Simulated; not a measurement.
# NaSbF5 (defect cell, charge +1): how the settings move a single-point run

Question: which choices in the input matter for NaSbF5 (defect cell, charge +1)?

Program: an electronic-structure code. Level of theory: reference: DFT r2SCAN, plane waves, PAW, scalar-relativistic, no spin polarisation. These are calculated values, not measurements.

## Step 1: Starting point

It takes space group P1 (No. 1, triclinic). Conventional cell: a = 5.861 Å, b = 5.877 Å, c = 5.904 Å, α = 60.41°, β = 60.35°, γ = 60.45°. Sb (site symmetry 1) has 5 F at 1.61 to 2.04 Å as nearest neighbours. F (site symmetry 1) has 1 Sb at 1.88 Å and 1 Na at 2.43 Å as nearest neighbours. Around F (site symmetry 1) lie 1 Sb at 1.61 Å. F (site symmetry 1) has 1 Sb at 1.87 Å and 1 Na at 2.24 Å as nearest neighbours. Around F (site symmetry 1) lie 1 Sb at 2.04 Å and 1 Na at 2.37 Å. Around F (site symmetry 1) lie 1 Sb at 1.70 Å. Na (site symmetry 1) is surrounded by 5 F at 2.24 to 2.56 Å.

Coordinates:

```cif
data_structure
_symmetry_space_group_name_H-M 'P1'
_symmetry_Int_Tables_number 1
_cell_length_a 5.8610
_cell_length_b 5.8774
_cell_length_c 5.9036
_cell_angle_alpha 60.414
_cell_angle_beta 60.349
_cell_angle_gamma 60.452
_cell_volume 145.12
loop_
_atom_site_label
_atom_site_type_symbol
_atom_site_symmetry_multiplicity
_atom_site_Wyckoff_symbol
_atom_site_fract_x
_atom_site_fract_y
_atom_site_fract_z
_atom_site_occupancy
Sb1 Sb 1 a 0.02417 0.97028 0.98263 1
F1 F 1 a 0.78464 0.23027 0.77542 1
F2 F 1 a 0.20169 0.80191 0.76773 1
F3 F 1 a 0.23176 0.80895 0.21560 1
F4 F 1 a 0.78735 0.22276 0.21744 1
F5 F 1 a 0.81953 0.76816 0.20378 1
Na1 Na 1 a 0.47407 0.50111 0.50484 1
```

## Step 2: Baseline

Input file input.yaml:

```yaml
crystal:
  lattice:
    - [-0.025519, 4.164544, 4.147283]
    - [4.152112, -0.014735, 4.1365]
    - [4.1736, 4.175248, -0.036223]
  atoms:
    - { symbol: Sb, position: [0.029723, 0.975833, 0.01737] }
    - { symbol: F, position: [0.769726, 0.215357, 0.224578] }
    - { symbol: F, position: [0.198091, 0.798312, 0.232273] }
    - { symbol: F, position: [0.191053, 0.768242, 0.784405] }
    - { symbol: F, position: [0.77724, 0.21265, 0.782558] }
    - { symbol: F, position: [0.231839, 0.18047, 0.796218] }
    - { symbol: Na, position: [0.498892, 0.525931, 0.495164] }
kpoints:
  mp_grid: { grid: [4, 4, 4], shift: [0.0, 0.5, 0.0] }
magnetization:
  spin_polarized: false
scf:
  occupations: { method: gaussian, width: 0.1821 }
hamiltonian:
  pseudopotentials: { kind: paw }
  xc: r2scan
total_charge: 1
basis:
  ecutwfc: 500
output:
  forces: true
  stress: true
  eigenvalues: true
```

The run is started by

```console
> dft run input.yaml --threads 1 --pin off --max-ram 2560MiB --backend cpu --events-out ev --progress --plain --runs-dir out
```

Log (excerpt; [...] marks lines left out):

```text
Warning: RAYON_NUM_THREADS=1 ignored (pool sized by the plan → 1); use --threads N
[...]
Pseudopotentials: kind: paw
Pseudopotential: Sb, paw, valence charge 15, recommended cutoff 500 eV (meta_gga), Sb.paw
Pseudopotential: F, paw, valence charge 7, recommended cutoff 500 eV (meta_gga), F.paw
Pseudopotential: Na, paw, valence charge 9, recommended cutoff 500 eV (meta_gga), Na.paw
Functional definition: r2SCAN
[...]
Crystal: 7 atoms, lattice volume = 145.117 Å³
Basis set: ecut = 500 eV, 3705 PW (Γ), exchange–correlation on 180×180×180 points (64 copies of the dense FFT grid, shifted against one another)
Bands: 36, of which v1, the nominal top of the filled ones, is band 29 counted from 1 (28 counted from 0)
Symmetry: 1 space group operations
Space group: P1 (ITA 1), of the structure as read, at distance tolerance 5.3e-5 Å
k-points: 32 of 64 (time reversal used)
[...]
SCF iter   1: F=—  HF=-12038.864957 eV  |F-HF|=—  |Δ(HF+E_count)|=         —  Δρ=5.64e-2  dr2=3.80e0  dr2_τ=5.04e-1  ethr=1.77e-3  ⟨swp⟩=6.2  Hψ=5632  notcnv=0  defer=26
[...]
SCF iter  10: F=-12037.596666 eV  HF=-12037.596666 eV  |F-HF|=8.60e-9  |Δ(HF+E_count)|=   5.93e-7  Δρ=8.31e-6  dr2=6.44e-8  dr2_τ=6.41e-9  ethr=1.72e-10  ⟨swp⟩=8.0  Hψ=5370  notcnv=0
[...]
SCF converged after 10 iterations
Free energy (F): -12037.596666 eV
[...]
E sigma→0 (E₀):  -12037.596666 eV
Fermi energy:    -0.479748 eV
[...]
--- Forces (eV/Å), atoms counted from 1 ---
  atom   1  Sb    -0.34781972   -17.31414561    -3.45912134
  atom   2  F      0.10683919     0.16281932    -0.63204824
  atom   3  F      0.85309014    14.32448985    -1.38656422
  atom   4  F     -0.13436128     0.69532371    -0.78638845
  atom   5  F      0.09544214     1.98202723    -0.54190326
  atom   6  F     -0.31828171    -0.25936082     7.37772075
  atom   7  Na    -0.25500963     0.40899056    -0.57181411
[...]
--- Stress (GPa, compression-positive) ---
        0.563352       1.575460      -0.806466
        1.575525      20.391572      -0.956701
       -0.806462      -0.956705      15.083865
  P = ⅓ Tr σ = 12.0129 GPa (120.129 kbar)
--- Band table (eV; the first three rows and the last of 32) ---
[...]
```

Wall time 19 s (1 thread of Intel Xeon 6975P-C (Granite Rapids), shared host); peak memory 0.81 GiB.

## Step 3: Variant: n_extra_bands 1

input.yaml: that of step 2 with these lines changed.

```diff
@@ -19,2 +19,3 @@
   occupations: { method: gaussian, width: 0.1821 }
+  n_extra_bands: 1
 hamiltonian:
```

The run is started by

```console
> dft run input.yaml --threads 1 --pin off --max-ram 2560MiB --backend cpu --events-out ev --progress --plain --runs-dir out
```

Log (excerpt; [...] marks lines left out):

```text
Warning: RAYON_NUM_THREADS=1 ignored (pool sized by the plan → 1); use --threads N
scf.n_extra_bands = 1 over 29 filled bands (N_el = 58.0): the run solves 30 bands
[...]
[... 5 set-up lines as earlier in the session ...]
[...]
Crystal: 7 atoms, lattice volume = 145.117 Å³
Basis set: ecut = 500 eV, 3705 PW (Γ), exchange–correlation on 180×180×180 points (64 copies of the dense FFT grid, shifted against one another)
Bands: 30, of which v1, the nominal top of the filled ones, is band 29 counted from 1 (28 counted from 0)
[... 2 set-up lines as earlier in the session ...]
[...]
SCF iter  11: F=-12037.596666 eV  HF=-12037.596666 eV  |F-HF|=1.40e-8  |Δ(HF+E_count)|=   9.97e-8  Δρ=5.69e-6  dr2=3.10e-8  dr2_τ=2.85e-9  ethr=1.72e-10  ⟨swp⟩=6.8  Hψ=4673  notcnv=0
[...]
SCF converged after 11 iterations
Free energy (F): -12037.596666 eV
[...]
E sigma→0 (E₀):  -12037.596666 eV
Fermi energy:    -0.479757 eV
[...]
--- Forces (eV/Å), atoms counted from 1 ---
  atom   1  Sb    -0.34767444   -17.31407566    -3.45912401
  atom   2  F      0.10690436     0.16282565    -0.63207037
  atom   3  F      0.85303324    14.32439912    -1.38656380
  atom   4  F     -0.13432650     0.69536232    -0.78637519
  atom   5  F      0.09541057     1.98199074    -0.54190827
  atom   6  F     -0.31831646    -0.25935110     7.37783284
  atom   7  Na    -0.25492068     0.40895050    -0.57181728
[...]
--- Stress (GPa, compression-positive) ---
        0.563048       1.575175      -0.806569
        1.575240      20.390288      -0.956745
       -0.806563      -0.956753      15.084768
  P = ⅓ Tr σ = 12.0127 GPa (120.127 kbar)
--- Band table (eV; the first three rows and the last of 32) ---
[...]
```

Wall time 19 s (1 thread of Intel Xeon 6975P-C (Granite Rapids), shared host); peak memory 0.79 GiB.

With the changed band count the energy agrees within 0.5 meV/atom. Cost: 11 SCF cycles against 10.

## Step 4: Variant: n_extra_bands 16, dispersion d3bj

input.yaml: that of step 2 with these lines changed.

```diff
@@ -19,2 +19,3 @@
   occupations: { method: gaussian, width: 0.1821 }
+  n_extra_bands: 16
 hamiltonian:
@@ -22,2 +23,3 @@
   xc: r2scan
+  dispersion: d3bj
 total_charge: 1
```

The run is started by

```console
> dft run input.yaml --threads 1 --pin off --max-ram 2560MiB --backend cpu --events-out ev --progress --plain --runs-dir out
```

Log:

```text
Warning: the engine holds no damping parameters fitted to this dispersion correction and functional, so the run takes those fitted to r2scan beside the three-body term, which d3bj leaves out (hamiltonian.dispersion, under Limitations)
Warning: RAYON_NUM_THREADS=1 ignored (pool sized by the plan → 1); use --threads N
scf.n_extra_bands = 16 over 29 filled bands (N_el = 58.0): the run solves 45 bands
Engine: dft, x86_64-unknown-linux-gnu
[... 5 set-up lines as earlier in the session ...]
  parameter k0 = 0.174
  parameter k1 = 0.065
  parameter a1 = 4.9479
  exchange = r2scan_x(k0 = k0, k1 = k1, a1 = a1)
  correlation = r2scan_c
Crystal: 7 atoms, lattice volume = 145.117 Å³
Basis set: ecut = 500 eV, 3705 PW (Γ), exchange–correlation on 180×180×180 points (64 copies of the dense FFT grid, shifted against one another)
Bands: 45, of which v1, the nominal top of the filled ones, is band 29 counted from 1 (28 counted from 0)
[... 2 set-up lines as earlier in the session ...]
k-points: 32 of 64 (time reversal used)
Non-local potential: Sb, projectors of the file, l = 0: 2, l = 1: 2, l = 2: 2, l = 3: 2
Non-local potential: F, projectors of the file, l = 0: 2, l = 1: 2, l = 2: 1
Non-local potential: Na, projectors of the file, l = 0: 3, l = 1: 2, l = 2: 1
PAW form: soft (Blöchl's): semilocal exchange-correlation on the pseudo side does not see the compensation charge
PAW frozen core: Sb, regenerated for the run's functional (the file was generated under x = pbe(κ = 0.804, μ = 0.2195149727645171), c = pbe(β = 0.06672455060314922))
PAW frozen core: F, regenerated for the run's functional (the file was generated under x = pbe(κ = 0.804, μ = 0.2195149727645171), c = pbe(β = 0.06672455060314922))
PAW frozen core: Na, regenerated for the run's functional (the file was generated under x = pbe(κ = 0.804, μ = 0.2195149727645171), c = pbe(β = 0.06672455060314922))
PAW one-centre angular grid: Sb, 590 points (default); XC on 160 Gauss nodes
PAW one-centre angular grid: F, 302 points (default); XC on 160 Gauss nodes
PAW one-centre angular grid: Na, 302 points (default); XC on 339 of its mesh's 2595 points in the sphere
Initial density: superposition of atomic densities (neutral atoms scaled as one to the charged cell's electrons: chi_scale 0, normalization atom), corrected by the library's trained network
Initial wavefunctions: pseudopotential atomic-orbital guess
Functional: x = r2scan, c = r2scan; τ floored in thin density (d = 2e-4 eV/Å³)
SCF iter   1: F=—  HF=-12039.137167 eV  |F-HF|=—  |Δ(HF+E_count)|=         —  Δρ=5.63e-2  dr2=3.79e0  dr2_τ=5.03e-1  ethr=1.77e-3  ⟨swp⟩=5.7  Hψ=6952  notcnv=0  defer=269
preconditioner: auto → Resta (q_TF=auto, 2.342 Å⁻¹)  ε∞=1.8  [insulator: Δε(μ)=4.300 eV  Ē_g=24.051 eV  σ=0.182 eV  W_gap=1.00  n_scr=26 (ndim 8)  ℏωp=20.9 eV  f_vac=0.409  D(μ)=0.00/eV (n_scr^D=0)  ε∞_Penn≈1.8]
SCF iter   2: F=—  HF=-12037.884312 eV  |F-HF|=—  |Δ(HF+E_count)|=    1.25e0  Δρ=1.94e-2  dr2=4.01e-1  dr2_τ=4.70e-2  ethr=1.77e-3  ⟨swp⟩=3.0  Hψ=2946  notcnv=0  defer=329
SCF iter   3: F=—  HF=-12037.856144 eV  |F-HF|=—  |Δ(HF+E_count)|=   2.82e-2  Δρ=7.64e-3  dr2=9.68e-2  dr2_τ=5.32e-3  ethr=6.92e-4  ⟨swp⟩=2.0  Hψ=2126  notcnv=0  defer=329
SCF iter   4: F=—  HF=-12037.863010 eV  |F-HF|=—  |Δ(HF+E_count)|=   6.87e-3  Δρ=3.32e-3  dr2=1.26e-2  dr2_τ=1.14e-3  ethr=1.67e-4  ⟨swp⟩=3.0  Hψ=2770  notcnv=0  defer=334
SCF iter   5: F=—  HF=-12037.867123 eV  |F-HF|=—  |Δ(HF+E_count)|=   4.11e-3  Δρ=1.56e-3  dr2=2.76e-3  dr2_τ=2.43e-4  ethr=2.18e-5  ⟨swp⟩=2.0  Hψ=1714  notcnv=0  defer=334
SCF iter   6: F=—  HF=-12037.867926 eV  |F-HF|=—  |Δ(HF+E_count)|=   8.02e-4  Δρ=4.97e-4  dr2=2.91e-4  dr2_τ=2.27e-5  ethr=4.76e-6  ⟨swp⟩=2.0  Hψ=2304  notcnv=0  defer=334
SCF iter   7: F=—  HF=-12037.868314 eV  |F-HF|=—  |Δ(HF+E_count)|=   3.88e-4  Δρ=3.04e-4  dr2=8.94e-5  dr2_τ=8.54e-6  ethr=5.02e-7  ⟨swp⟩=2.0  Hψ=1766  notcnv=0  defer=334
SCF iter   8: F=—  HF=-12037.868450 eV  |F-HF|=—  |Δ(HF+E_count)|=   1.37e-4  Δρ=3.74e-5  dr2=1.66e-6  dr2_τ=1.51e-7  ethr=1.54e-7  ⟨swp⟩=2.0  Hψ=1586  notcnv=0  defer=334
SCF iter   9: F=—  HF=-12037.868456 eV  |F-HF|=—  |Δ(HF+E_count)|=   6.36e-6  Δρ=1.25e-5  dr2=1.64e-7  dr2_τ=1.75e-8  ethr=2.87e-9  ⟨swp⟩=2.0  Hψ=1692  notcnv=0  defer=334
SCF iter  10: F=-12037.868457 eV  HF=-12037.868457 eV  |F-HF|=1.43e-8  |Δ(HF+E_count)|=   3.51e-7  Δρ=7.79e-6  dr2=5.61e-8  dr2_τ=5.77e-9  ethr=1.72e-10  ⟨swp⟩=16.8  Hψ=10695  notcnv=0
SCF 1 converged in 10 iterations: F = -12037.868457 eV  dr2 = 5.61e-8
SCF converged after 10 iterations
Free energy (F): -12037.868457 eV
Harris-Foulkes:  -12037.868457 eV  (|F-HF|=1.43e-8)
Internal energy: -12037.868457 eV  (E = F + TS)
E sigma→0 (E₀):  -12037.868457 eV
Fermi energy:    -0.479754 eV
--- Per-component energies (eV) ---
  E_band       = -940.565617
  E_kinetic    = 1367.362528
  E_local      = -8428.913699  (includes V_loc(G=0)·N_el)
  E_nonlocal   = 856.821788
  E_hartree    = 3433.143646
  E_xc         = -550.605883
  E_vxc        = -726.894507  (∫ρ·V_xc dr)
  E_paw        = -5899.360357  (= ΣΔE_a)
  E_vpaw       = -930.616981  (= ΣTr[D̂ρ^β])
  E_aug_tail   = 0.005109  (compensation charges beyond the density's cutoff)
  E_vtau       = 55.382823  (kinetic-family band-sum trace: ∫τ·v_τ [+ j·A + Jᵃ·Aᵃ] dr)
  E_ewald      = -2816.372611
  E_disp       = -0.271790  (pairwise vdW)
  E_core_change = 0.322812  (= ΣΔE_core)
  E_smearing   = -0.000000  (= −TS)
  E_closure    = -0.000000  (closes the sum)
  E_deformation_potential = 7.785157  (in the stress; not in F)
  Σ components = -12037.868457   (vs F -12037.868457, Δ=0.00e0)
--- Forces (eV/Å), atoms counted from 1 ---
  atom   1  Sb    -0.34788251   -17.31382106    -3.46052596
  atom   2  F      0.10832756     0.16259597    -0.63223636
  atom   3  F      0.85319716    14.32593547    -1.38674368
  atom   4  F     -0.13573334     0.69516580    -0.78676714
  atom   5  F      0.09551472     1.98051667    -0.54198916
  atom   6  F     -0.31840166    -0.25938461     7.37933318
  atom   7  Na    -0.25513165     0.40913095    -0.57116392
  max |Σ_I F_I| component: 1.39e-4 eV/Å
--- Stress (GPa, compression-positive) ---
        0.237431       1.575773      -0.806488
        1.575838      20.065179      -0.956995
       -0.806484      -0.957000      14.749652
  P = ⅓ Tr σ = 11.6841 GPa (116.841 kbar)
--- Band table (eV; the first three rows and the last of 32) ---
  k-point 0: bands = ["-51.4787", "-32.3327", "-31.3166", "-30.5370", "-30.4779", "-30.4059", "-26.8319", "-24.7123", "-24.4152", "-23.6853", "-22.6824", "-21.9215", "-21.8460", "-21.8359", "-10.1119", "-7.2599", "-7.1264", "-6.9441", "-5.6886", "-5.3629", "-4.7057", "-4.5142", "-4.2436", "-3.9491", "-3.8821", "-3.5589", "-3.3778", "-2.5665", "-2.2408", "1.2683", "6.9587", "7.9731", "9.0267", "10.0872", "10.2792", "11.5960", "11.7501", "12.2734", "12.7992", "12.9736", "13.4988", "14.0524", "14.6997", "15.0207", "16.0902"]
  k-point 1: bands = ["-51.4787", "-32.3327", "-31.3169", "-30.5370", "-30.4779", "-30.4059", "-26.8281", "-24.7191", "-24.3968", "-23.7037", "-22.6924", "-21.9213", "-21.8501", "-21.8227", "-10.0632", "-7.2818", "-7.0823", "-6.9389", "-5.7078", "-5.3715", "-4.7070", "-4.5330", "-4.2550", "-3.9517", "-3.8647", "-3.6187", "-3.4201", "-2.5692", "-2.2941", "1.4223", "6.9548", "7.9570", "9.0613", "9.7496", "10.5502", "11.0436", "11.9883", "12.3762", "12.9908", "13.1341", "13.6221", "14.3914", "14.7730", "15.3887", "16.0040"]
  k-point 2: bands = ["-51.4787", "-32.3329", "-31.3171", "-30.5370", "-30.4779", "-30.4058", "-26.8209", "-24.7292", "-24.3881", "-23.7074", "-22.7127", "-21.9207", "-21.8495", "-21.8108", "-9.9904", "-7.3214", "-7.0273", "-6.9204", "-5.7179", "-5.4074", "-4.7062", "-4.5987", "-4.2687", "-3.9627", "-3.8282", "-3.6715", "-3.4932", "-2.5705", "-2.3395", "1.6820", "6.7713", "8.1001", "9.0687", "9.2650", "10.8113", "11.3133", "11.7245", "12.2149", "12.9467", "13.2508", "14.0162", "14.7115", "15.2940", "15.7836", "16.1942"]
  k-point 31: bands = ["-51.4787", "-32.3329", "-31.3170", "-30.5369", "-30.4779", "-30.4059", "-26.8234", "-24.7118", "-24.4025", "-23.7123", "-22.6975", "-21.9202", "-21.8491", "-21.8229", "-10.0214", "-7.2521", "-7.0509", "-6.9258", "-5.7219", "-5.3909", "-4.6671", "-4.5483", "-4.2704", "-4.0666", "-3.8889", "-3.6322", "-3.4319", "-2.6666", "-2.2934", "1.7329", "6.9635", "8.0848", "8.3255", "9.8883", "10.2216", "11.1859", "11.5216", "12.5298", "13.0701", "13.8772", "14.1680", "14.8820", "15.1890", "15.9530", "16.5174"]
```

It took 22 s on 1 thread of Intel Xeon 6975P-C (Granite Rapids), shared host; peak memory 0.83 GiB.

The energy moves by -38.8 meV/atom, nearly all of it the dispersion term itself (-38.8 meV/atom); that offset belongs to the model and is no gain or loss of stability; the pressure goes from 12.0 to 11.7 GPa. The damping parameters are borrowed, as the log notes.

(Continued in part 2 of 2.)
